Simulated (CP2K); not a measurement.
**CuH3O2 (SMILES [OH][Cu-][OH2+]): PM6**

Aim: the energy difference between two shapes of CuH3O2 at PM6, from 2 runs. 

The results are computed with CP2K 2026.2.

3 further runs of the same task are left out: 3 set aside as unsound or not needed.

## Step 1: The molecule

CuH3O2 has 6 atoms, charge 0, and is taken as a singlet. SMILES: `[OH][Cu-][OH2+]`. Geometry: a GFN2-xTB relaxation, a rough one for these elements and not checked as a minimum. This is one conformer, not always the lowest.

Bond lengths: O1–Cu2 1.705 Å, Cu2–O3 1.828 Å, O1–H4 0.955 Å, O3–H5 0.970 Å, O3–H6 0.971 Å. Angles: O1–Cu2–O3 173.5°, Cu2–O1–H4 113.1°, Cu2–O3–H5 101.9°, Cu2–O3–H6 102.6°, H5–O3–H6 109.2°.

## Step 2: Energy and gradient at PM6

The input, molecule.xyz:

```xyz
6

O     -1.800240    -0.848670    -0.596840
Cu    -0.297940    -0.288280    -0.015980
O      1.360620     0.114220     0.638480
H     -2.396440    -0.141380    -0.835910
H      1.893180     0.150020    -0.171990
H      1.240820     1.014080     0.982240
```

The input, gas.inp:

```
&FORCE_EVAL
  METHOD QUICKSTEP
  &DFT
    CHARGE 0
    MULTIPLICITY 1
    &QS
      METHOD PM6
      EPS_DEFAULT 1.0E-10
      &SE
        &COULOMB
          CUTOFF [angstrom] 50
          RC_RANGE [angstrom] 0
        &END COULOMB
        &EXCHANGE
          CUTOFF [angstrom] 50
          RC_RANGE [angstrom] 0
        &END EXCHANGE
      &END SE
    &END QS
    &POISSON
      PERIODIC NONE
      POISSON_SOLVER ANALYTIC
    &END POISSON
    &SCF
      SCF_GUESS ATOMIC
      EPS_SCF 1.0E-06
      MAX_SCF 150
      ADDED_MOS 8
      &DIAGONALIZATION
        ALGORITHM STANDARD
      &END DIAGONALIZATION
      &MIXING
        METHOD DIRECT_P_MIXING
        ALPHA 0.4
      &END MIXING
      &SMEAR ON
        METHOD FERMI_DIRAC
        ELECTRONIC_TEMPERATURE [K] 300
      &END SMEAR
    &END SCF
    &PRINT
      &MOMENTS
        PERIODIC F
        REFERENCE COM
        MAX_MOMENT 1
      &END MOMENTS
      &MO ON
        ENERGIES T
        OCCUPATION_NUMBERS T
        NDIGITS 6
        &EACH
          QS_SCF 0
        &END EACH
        ADD_LAST NUMERIC
      &END MO
      &HIRSHFELD OFF
      &END HIRSHFELD
    &END PRINT
  &END DFT
  &SUBSYS
    &CELL
      ABC [angstrom] 16.3 13.9 13.8
      PERIODIC NONE
    &END CELL
    &TOPOLOGY
      COORD_FILE_NAME molecule.xyz
      COORD_FILE_FORMAT XYZ
      &CENTER_COORDINATES
      &END CENTER_COORDINATES
    &END TOPOLOGY
  &END SUBSYS
  &PRINT
    &FORCES ON
    &END FORCES
  &END PRINT
&END FORCE_EVAL

&GLOBAL
  PROJECT_NAME gas
  RUN_TYPE ENERGY_FORCE
  PRINT_LEVEL MEDIUM
&END GLOBAL
```

On the command line:

```sh
OMP_NUM_THREADS=1 cp2k.psmp -i gas.inp -o gas.out
```

Output, cut to the lines that bear on the results:

```text
CP2K| version string:                                       CP2K version 2026.2
[...]
 GLOBAL| Method name                                                        CP2K
[...]
 GLOBAL| Run type                                                   ENERGY_FORCE
[...]
 *** WARNING in qs_environment.F:2210 :: More added MOs requested than     ***
 *** available. The full set of unoccupied MOs will be used. Use           ***
 *** 'ADDED_MOS -1' to always use all available MOs and to get rid of this ***
[...]
                             - Atoms:                                          6
[...]
                             - Spherical basis functions:                     20
[...]
 Number of electrons:                                                         26
[...]
     1 P_Mix/Diag. 0.40E+00    0.0     1.23735173       -43.6512927150 -4.37E+01
[...]
    16 DIIS/Diag.  0.17E-06    0.0     0.00000054       -47.0841116161 -3.00E-11
  *** SCF run converged in    16 steps ***
  Core-core repulsion energy [eV]:                           1460.28088183767522
  Core Hamiltonian energy [eV]:                             -2250.92767046685867
  Two-electron integral energy [eV]:                         -981.15409220245101
  Electronic energy [eV]:                                   -2741.50471656808440
  Electronic entropic energy:                                  -0.00000000000000
  Fermi energy:                                                 0.00500823794095
  Total energy [eV]:                                        -1281.22383473040895
  Atomic reference energy [eV]:                              1280.03358195162082
  Heat of formation [kcal/mol]:                               -27.44788331198381
[...]
 SE_DIPOLE| Moment [Debye]         -4.99001331      -4.72424953      -0.75752408
 SE_DIPOLE| Derivative [a.u.]       0.00000000       0.00000000       0.00000000
 ENERGY| Total FORCE_EVAL ( QS ) energy [hartree]            -47.084111616092009
 FORCES| Atomic forces [hartree/bohr]
 FORCES|   Atom     x               y               z               |f|
 FORCES|      1 -8.11241196E-02 -2.20580060E-02 -3.21817797E-02   9.00185834E-02
 FORCES|      2  8.81618430E-03  1.68811853E-04  8.51782586E-03   1.22599739E-02
 FORCES|      3  4.30592922E-02  4.03381876E-03  2.38697197E-02   4.93977516E-02
 FORCES|      4 -4.67133181E-03 -4.65240145E-03 -1.49699037E-03   6.76070709E-03
 FORCES|      5  1.90842022E-02  8.53390478E-03 -3.21878509E-03   2.11517111E-02
 FORCES|      6  1.48357727E-02  1.39738721E-02  4.51000955E-03   2.08736542E-02
 FORCES| Sum     1.66533454E-16 -3.88578059E-16  1.94289029E-16
 FORCES| Total atomic force                                       4.65268230E-16
[...]
```

Run time: 1 s. Hardware: 1 thread of Intel Xeon 6975P-C (Granite Rapids), shared host; peak memory 0.19 GiB.

## Step 3: The distorted shape, same level

The input, molecule.xyz:

```xyz
6

O     -1.692638    -0.818394    -0.601865
Cu    -0.245758    -0.312469    -0.092911
O      1.393244     0.160814     0.749681
H     -2.399076    -0.199345    -0.802402
H      1.984515     0.242511    -0.113275
H      1.194994     0.985662     1.058900
```

The input, molecule.inp:

```
&GLOBAL
 PROJECT molecule
 RUN_TYPE ENERGY_FORCE
 PRINT_LEVEL MEDIUM
&END GLOBAL

&FORCE_EVAL
 METHOD Quickstep
 &DFT
  CHARGE 0
  MULTIPLICITY 1
  &QS
   METHOD PM6
   EPS_DEFAULT 1.0E-10
   &SE
    &COULOMB
     CUTOFF [angstrom] 50
     RC_RANGE [angstrom] 0
    &END COULOMB
    &EXCHANGE
     CUTOFF [angstrom] 50
     RC_RANGE [angstrom] 0
    &END EXCHANGE
   &END SE
  &END QS
  &POISSON
   PERIODIC NONE
   POISSON_SOLVER ANALYTIC
  &END POISSON
  &SCF
   SCF_GUESS ATOMIC
   EPS_SCF 1.0E-06
   MAX_SCF 150
   ADDED_MOS 8
   &DIAGONALIZATION
    ALGORITHM STANDARD
   &END DIAGONALIZATION
   &MIXING
    METHOD DIRECT_P_MIXING
    ALPHA 0.4
   &END MIXING
   &SMEAR ON
    METHOD FERMI_DIRAC
    ELECTRONIC_TEMPERATURE [K] 300
   &END SMEAR
  &END SCF
  &PRINT
   &MOMENTS
    PERIODIC F
    REFERENCE COM
    MAX_MOMENT 1
   &END MOMENTS
   &MO ON
    ENERGIES T
    OCCUPATION_NUMBERS T
    NDIGITS 6
    &EACH
     QS_SCF 0
    &END EACH
    ADD_LAST NUMERIC
   &END MO
   &HIRSHFELD OFF
   &END HIRSHFELD
  &END PRINT
 &END DFT
 &SUBSYS
  &CELL
   ABC [angstrom] 16.4 13.8 13.9
   PERIODIC NONE
  &END CELL
  &TOPOLOGY
   COORD_FILE_NAME molecule.xyz
   COORD_FILE_FORMAT XYZ
   &CENTER_COORDINATES
   &END CENTER_COORDINATES
  &END TOPOLOGY
 &END SUBSYS
 &PRINT
  &FORCES ON
  &END FORCES
 &END PRINT
&END FORCE_EVAL
```

On the command line:

```sh
OMP_NUM_THREADS=1 cp2k.psmp -i molecule.inp > molecule.out 2>&1
```

Output, cut to the lines that bear on the results:

```text
CP2K| version string:                                       CP2K version 2026.2
[...]
 GLOBAL| Method name                                                        CP2K
[...]
 GLOBAL| Run type                                                   ENERGY_FORCE
[...]
                             - Atoms:                                          6
[...]
                             - Spherical basis functions:                     20
[...]
 Number of electrons:                                                         26
[...]
     1 P_Mix/Diag. 0.40E+00    0.0     1.21703409       -43.6264638962 -4.36E+01
[...]
    17 DIIS/Diag.  0.15E-06    0.0     0.00000030       -47.0641187831 -9.59E-13
  *** SCF run converged in    17 steps ***
  Core-core repulsion energy [eV]:                           1463.32253786053866
  Core Hamiltonian energy [eV]:                             -2250.76277593893610
  Two-electron integral energy [eV]:                         -986.47912799592496
  Electronic energy [eV]:                                   -2744.00233993689835
  Electronic entropic energy:                                  -0.00000000000000
  Fermi energy:                                                 0.00848599686384
  Total energy [eV]:                                        -1280.67980207635969
  Atomic reference energy [eV]:                              1280.03358195162082
  Heat of formation [kcal/mol]:                               -14.90219127717558
[...]
 ENERGY| Total FORCE_EVAL ( QS ) energy [hartree]            -47.064118783058397
 FORCES| Atomic forces [hartree/bohr]
 FORCES|   Atom     x               y               z               |f|
 FORCES|      1 -1.67590985E-01 -5.24635566E-02 -6.17946696E-02   1.86165905E-01
 FORCES|      2  1.19843707E-01  3.67692688E-02  4.52904635E-02   1.33288106E-01
 FORCES|      3  3.90331159E-02 -2.63551778E-02 -2.42400975E-02   5.29694428E-02
 FORCES|      4  3.03640109E-03 -4.00920717E-03  8.30691692E-04   5.09740349E-03
 FORCES|      5 -2.24412432E-03  6.25611654E-03  2.50838714E-02   2.59494834E-02
 FORCES|      6  7.92188563E-03  3.98025563E-02  1.48297406E-02   4.32078808E-02
 FORCES| Sum     1.11022302E-16  4.02455846E-16  5.27355937E-16
 FORCES| Total atomic force                                       6.72607571E-16
[...]
```

It took 0.93 s on 1 thread of Intel Xeon 6975P-C (Granite Rapids), shared host; peak memory 0.19 GiB.

## Step 4: Outcome

Level: PM6.

| quantity | value |
| --- | --- |
| first shape: total energy | -47.08411 Eh |
| first shape: dipole moment | 6.91 D |
| first shape: HOMO energy | -8.40 eV |
| first shape: LUMO energy | 1.03 eV |
| first shape: HOMO–LUMO gap | 9.43 eV |
| first shape: heat of formation at this unrelaxed shape | -27.4 kcal/mol |
| first shape: largest force on an atom | 4.629 eV/Å |
| distorted shape: total energy | -47.06412 Eh |
| distorted shape: dipole moment | 6.31 D |
| distorted shape: HOMO energy | -8.17 eV |
| distorted shape: LUMO energy | 1.13 eV |
| distorted shape: HOMO–LUMO gap | 9.30 eV |
| distorted shape: heat of formation at this unrelaxed shape | -14.9 kcal/mol |
| distorted shape: largest force on an atom | 9.573 eV/Å |
| energy change with the atoms displaced | 0.544 eV |

With the atoms displaced the energy rises by 0.54 eV (12.5 kcal/mol). The first shape isn't relaxed at this level, so the change isn't measured from a minimum. The largest force (first shape) is 4.63 eV/Å: the shape isn't a stationary point for this species at this level.
